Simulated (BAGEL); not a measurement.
**CH2BCl2F (SMILES FB(Cl)CCl) at PBE0/6-31G(d) (density fitting with qzvpp-jkfit, spherical functions)**

Aim: the energy change on altering one bond length of CH2BCl2F at PBE0/6-31G* (density fitting with qzvpp-jkfit, spherical functions), from 2 runs. 

The results are computed with BAGEL 1.2.2.

### Step 1. The structure to begin with

CH2BCl2F has 7 atoms, charge 0, and is taken as a singlet. SMILES: `FB(Cl)CCl`. Geometry: relaxed at PBE0-D4/def2-TZVP. This is one conformer, not always the lowest.

Bond lengths: F1–B2 1.315 Å, B2–Cl3 1.747 Å, B2–C4 1.569 Å, C4–Cl5 1.795 Å, C4–H6 1.089 Å, C4–H7 1.087 Å. Angles: F1–B2–Cl3 118.1°, F1–B2–C4 120.1°, Cl3–B2–C4 121.8°, B2–C4–Cl5 103.6°, B2–C4–H6 113.2°, B2–C4–H7 114.4°, Cl5–C4–H6 107.3°, Cl5–C4–H7 107.4°, H6–C4–H7 110.3°.

### Step 2. A single-point energy at PBE0/6-31G(d) (density fitting with qzvpp-jkfit, spherical functions)

File job.json:

```json
{ "bagel" : [

{
  "title" : "molecule",
  "basis" : "6-31gs.json",
  "df_basis" : "qzvpp-jkfit",
  "angstrom" : true,
  "geometry" : [
    { "atom" : "F", "xyz" : [       1.449400,      -0.768200,       1.018700 ] },
    { "atom" : "B", "xyz" : [       0.354900,      -0.746900,       0.290100 ] },
    { "atom" : "Cl", "xyz" : [      -0.248500,      -2.263700,      -0.333500 ] },
    { "atom" : "C", "xyz" : [      -0.356700,       0.616100,      -0.021200 ] },
    { "atom" : "Cl", "xyz" : [       0.484700,       1.203800,      -1.493400 ] },
    { "atom" : "H", "xyz" : [      -0.209600,       1.364300,       0.756900 ] },
    { "atom" : "H", "xyz" : [      -1.413000,       0.526600,      -0.263300 ] }
  ]
},

{
  "title" : "ks",
  "xc_func" : "pbe0"
},

{
  "title" : "print",
  "file" : "orbitals.molden",
  "orbitals" : true
}

]}
```

The basis set 6-31G* is read from a file made from the Basis Set Exchange's data (not shown).

Run with:

```console
$ BAGEL_NUM_THREADS=1 BAGEL job.json > job.out
```

The log of the run:

```text
* using 1 threads per process

  ===============================================================
  ===============================================================

  *** Geometry ***

  { "atom" : "F", "xyz" : [      2.738969,     -1.451688,      1.925064 ] },
  { "atom" : "B", "xyz" : [      0.670664,     -1.411436,      0.548210 ] },
  { "atom" : "Cl", "xyz" : [     -0.469597,     -4.277773,     -0.630224 ] },
  { "atom" : "C", "xyz" : [     -0.674065,      1.164260,     -0.040062 ] },
  { "atom" : "Cl", "xyz" : [      0.915950,      2.274852,     -2.822117 ] },
  { "atom" : "H", "xyz" : [     -0.396087,      2.578153,      1.430334 ] },
  { "atom" : "H", "xyz" : [     -2.670183,      0.995130,     -0.497565 ] },

  Number of auxiliary basis functions:      519

  Since a DF basis is specified, we compute 2- and 3-index integrals:
    o Being stored without compression. Storage requirement is 0.028 GB

  Number of basis functions:       82
  Number of electrons      :       56

    * METHOD: MOLECULE                             0.29

  *** Kohn-Sham DFT ***

    * Removing 13796 points whose weight is below 1.00e-10
    * Grid points: 90546

  === Nuclear Repulsion ===
   251.6994981138

       - DIIS with orbital gradients will be used.

  === KS iteration (pbe0 / 6-31gs.json) ===
      0      -1059.68998295          0.12163407           0.36
      1      -1020.47459766          0.15186388           0.34
      2      -1005.36396449          0.18164790           0.34
      3      -1073.02612371          0.09595428           0.35
      4      -1081.30838595          0.05614882           0.35
      5      -1083.55597048          0.02539721           0.35
      6      -1083.95682799          0.00797983           0.35
      7      -1083.97762854          0.00426256           0.36
      8      -1083.98483475          0.00070920           0.36
      9      -1083.98505076          0.00025126           0.35
     10      -1083.98508163          0.00004754           0.36
     11      -1083.98508266          0.00000912           0.36
     12      -1083.98508270          0.00000467           0.36
     13      -1083.98508272          0.00000156           0.39
     14      -1083.98508272          0.00000045           0.35
     15      -1083.98508272          0.00000014           0.35
     16      -1083.98508272          0.00000010           0.35
     17      -1083.98508272          0.00000002           0.36
     18      -1083.98508272          0.00000001           0.35
    * SCF iteration converged.

    * Permanent dipole moment:
           (    0.487620,    -0.264107,    -0.508901) a.u.

    * METHOD: KS                                   7.25

    * METHOD: PRINT                                0.01

  ===============================================================
```

Run time: 7.8 s. Hardware: 1 thread of INTEL XEON PLATINUM 8581C at 2.10GHz (Emerald Rapids), shared host; peak memory 0.4 GiB.

### Step 3. The distorted shape, same level

File input.json:

```json
{ "bagel" : [

{
  "title" : "molecule",
  "basis" : "6-31gs.json",
  "df_basis" : "qzvpp-jkfit",
  "angstrom" : true,
  "geometry" : [
    { "atom" : "F", "xyz" : [       1.766298,      -0.741349,       1.091332 ] },
    { "atom" : "B", "xyz" : [       0.671798,      -0.720049,       0.362732 ] },
    { "atom" : "Cl", "xyz" : [       0.068398,      -2.236849,      -0.260868 ] },
    { "atom" : "C", "xyz" : [      -0.039802,       0.642951,       0.051432 ] },
    { "atom" : "Cl", "xyz" : [       0.801598,       1.230651,      -1.420768 ] },
    { "atom" : "H", "xyz" : [       0.107298,       1.391151,       0.829532 ] },
    { "atom" : "H", "xyz" : [      -1.413000,       0.526600,      -0.263300 ] }
  ]
},

{ "title" : "ks", "xc_func" : "pbe0" },

{ "title" : "print", "file" : "orbitals.molden", "orbitals" : true }

]}
```

The basis set 6-31G* is read from a file made from the Basis Set Exchange's data (not shown).

Run with:

```console
$ BAGEL_NUM_THREADS=1 BAGEL input.json > input.out
```

The log of the run:

```text
* using 1 threads per process

  ===============================================================
  ===============================================================

  *** Geometry ***

  { "atom" : "F", "xyz" : [      3.337819,     -1.400947,      2.062319 ] },
  { "atom" : "B", "xyz" : [      1.269514,     -1.360695,      0.685464 ] },
  { "atom" : "Cl", "xyz" : [      0.129253,     -4.227032,     -0.492969 ] },
  { "atom" : "C", "xyz" : [     -0.075215,      1.215001,      0.097192 ] },
  { "atom" : "Cl", "xyz" : [      1.514801,      2.325593,     -2.684862 ] },
  { "atom" : "H", "xyz" : [      0.202764,      2.628894,      1.567588 ] },
  { "atom" : "H", "xyz" : [     -2.670183,      0.995130,     -0.497565 ] },

  Number of auxiliary basis functions:      519

  Since a DF basis is specified, we compute 2- and 3-index integrals:
    o Being stored without compression. Storage requirement is 0.028 GB

  Number of basis functions:       82
  Number of electrons      :       56

    * METHOD: MOLECULE                             0.29

  *** Kohn-Sham DFT ***

    * Removing 13471 points whose weight is below 1.00e-10
    * Grid points: 90871

  === Nuclear Repulsion ===
   250.3030408105

       - DIIS with orbital gradients will be used.

  === KS iteration (pbe0 / 6-31gs.json) ===
      0      -1059.86339280          0.12058634           0.37
      1      -1021.24617451          0.14721095           0.36
      2      -1005.92834446          0.18173094           0.36
      3      -1073.34845645          0.09628855           0.36
      4      -1082.66582546          0.04621300           0.35
      5      -1083.64550547          0.02228442           0.35
      6      -1083.89096085          0.00975886           0.35
      7      -1083.93840110          0.00431554           0.35
      8      -1083.94558958          0.00183434           0.35
      9      -1083.94724387          0.00040402           0.36
     10      -1083.94731864          0.00008612           0.36
     11      -1083.94732155          0.00003509           0.35
     12      -1083.94732218          0.00000545           0.36
     13      -1083.94732219          0.00000100           0.36
     14      -1083.94732219          0.00000034           0.36
     15      -1083.94732219          0.00000015           0.36
     16      -1083.94732219          0.00000006           0.36
     17      -1083.94732219          0.00000001           0.36
     18      -1083.94732219          0.00000001           0.36
    * SCF iteration converged.

    * Permanent dipole moment:
           (    0.421712,    -0.280029,    -0.486921) a.u.

    * METHOD: KS                                   7.29

    * METHOD: PRINT                                0.01

  ===============================================================
```

It took 7.8 s on 1 thread of INTEL XEON PLATINUM 8581C at 2.10GHz (Emerald Rapids), shared host; peak memory 0.4 GiB.

### Step 4. Outcome

Level: PBE0/6-31G* (density fitting with qzvpp-jkfit, spherical functions).

```
                                                         quantity           value
                                        first shape: total energy  -1083.98508 Eh
                                       first shape: dipole moment          1.91 D
                                         first shape: HOMO energy        -8.59 eV
                                         first shape: LUMO energy        -1.15 eV
                                       first shape: HOMO–LUMO gap         7.44 eV
                                    distorted shape: total energy  -1083.94732 Eh
                                   distorted shape: dipole moment          1.79 D
                                     distorted shape: HOMO energy        -8.58 eV
                                     distorted shape: LUMO energy        -1.17 eV
                                   distorted shape: HOMO–LUMO gap         7.41 eV
energy change with the C4–H7 bond stretched from 1.087 to 1.414 Å        1.028 eV
```

**Reading.** With the C4–H7 bond stretched from 1.087 to 1.414 Å the energy rises by 1.03 eV (99 kJ/mol). The first shape isn't relaxed at this level, so the change isn't measured from a minimum.
